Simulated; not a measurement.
# Sc2PN: a single-point run

Wanted: a converged single-point run for Sc2PN, and a check of what comes out. The structure is shown as the input types it. The cell is built on a prototype (ordering on rocksalt) and needn't be the phase found in nature.

Computed with an electronic-structure code (density functional or hybrid calculation with the settings of its input, plane waves (as first typed), unless a step's input says otherwise).

2 further runs of the same task are left out: 1 for a known fault of the program, 1 that didn't finish.

**1. The system as given**

It takes space group R-3m (No. 166, trigonal). Conventional cell: a = 3.410 Å, b = 3.410 Å, c = 17.528 Å, α = 90.00°, β = 90.00°, γ = 120.00°. N (site symmetry -3m) is surrounded by 6 Sc at 2.33 Å. P (site symmetry -3m) has 6 Sc at 2.59 Å as nearest neighbours. Sc (site symmetry 3m) is surrounded by 3 N at 2.33 Å and 3 P at 2.59 Å.

Coordinates:

```
CELL_PARAMETERS angstrom
1.70508 0.98443 5.84258
-1.70508 0.98443 5.84258
0.00000 -1.96886 5.84258
ATOMIC_POSITIONS crystal
N 0.00000 0.00000 0.00000
P 0.50000 0.50000 0.50000
Sc 0.26255 0.26255 0.26255
Sc 0.73745 0.73745 0.73745
```

**2. Input and run**

Input file input.yaml:

```yaml
crystal:
  lattice:
    - [1.7050827636, 0.9844299925, 5.8425785967]
    - [-1.7050827636, 0.9844299925, 5.8425785967]
    - [0.0, -1.9688599853, 5.8425785967]
  atoms:
    - { symbol: "N", position: [1.0, 0.0, 0.0] }
    - { symbol: P, position: [0.5, 0.5, 0.5] }
    - { symbol: Sc, position: [0.2625543423, 0.2625543423, 0.2625543423] }
    - { symbol: Sc, position: [0.7374456577, 0.7374456577, 0.7374456577] }
kpoints:
  mp_grid: { grid: [6, 6, 6] }
hamiltonian:
  xc: pbesol
scf:
  occupations: { method: fermi_dirac, width: 0.02 }
  n_extra_bands: 5
  max_iter: 76
output:
  forces: true
  stress: true
  eigenvalues: true
basis:
  ecutwfc: 80
```

The run is started by

```sh
$ dft run input.yaml --threads 4 --pin off --max-ram 3686MiB --backend cpu --events-out ev --progress --plain --runs-dir out
```

Q: Will this input give a usable result? If not, why, and what should change?

The program finished normally, with warnings (cutoff below recommended). Its log warns: «basis.ecutwfc = 80 eV is below the records' recommended 420 eV ...»

Look at the input: basis.ecutwfc is 80. The cutoff lies far under what these potentials need. The potentials' recommended cutoff is 420 eV.

The test: delete basis.ecutwfc (the default then holds).

Of two timed runs behind this (inputs of 4 atoms), the shorter needed 0.46 s of wall time and the longer 0.97 s, on 4 threads of Arm Neoverse V1. Of these: PBEsol single point, 0.97 s. The hosts were shared with other jobs. The program was a development build.
